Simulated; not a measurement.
# N over GdN (100): the energy landscape

Method: DFT PBE+U, scalar-relativistic, plane waves, PAW.

### 1 Starting point

Symmetry: Fm-3m, No. 225, cubic system. Conventional cell: a = 5.002 Å, b = 5.002 Å, c = 5.002 Å, α = 90.00°, β = 90.00°, γ = 90.00°. Gd (site symmetry m-3m) has 6 N at 2.50 Å as nearest neighbours. Around N (site symmetry m-3m) lie 6 Gd at 2.50 Å.

Coordinates:

```
Gd N
1.0
     0.00000    2.50099    2.50099
     2.50099    0.00000    2.50099
     2.50099    2.50099    0.00000
Gd N
1 1
Direct
  0.50000 0.50000 0.50000
  0.00000 0.00000 0.00000
```

This cell was relaxed beforehand with the same method: volume 15.64 Å³/atom, gap on the mesh none (metal), site moments up to 6.9 μB.

### 2 A coarse run to find the state of the open shells

input.yaml reads:

```yaml
crystal:
  lattice:
    - [3.5369293785, 0.0, 0.0]
    - [0.0, 3.5369293785, 0.0]
    - [1.7684646893, 1.7684646893, 2.5009867481]
  atoms:
    - { symbol: Gd, position: [0.5, 0.5, 0.0], spin: 7.63 }
    - { symbol: "N", position: [0.0, 0.0, 0.0], spin: -0.16 }
basis:
  ecutwfc: 420
kpoints:
  mp_grid: { grid: [6, 6, 8] }
hamiltonian:
  xc: pbe
  hubbard: { sites: [{ species: Gd, l: f, u_eff: 6.0 }] }
scf:
  occupations: { method: gaussian, width: 0.1 }
output:
  forces: true
  stress: true
  eigenvalues: true
  hubbard: { sites: [{ species: Gd, l: f }] }
  populations: true
magnetization:
  spin_polarized: true
```

The run is started by

```console
$ dft run input.yaml --threads 8 --pin off --max-ram 14336MiB --backend cpu --events-out ev --progress --plain --runs-dir out
```

What time and memory should one allow on 8 threads of Intel Xeon 6975P-C (Granite Rapids), shared host?

About 1.4 s, with a peak of 0.52 GiB.
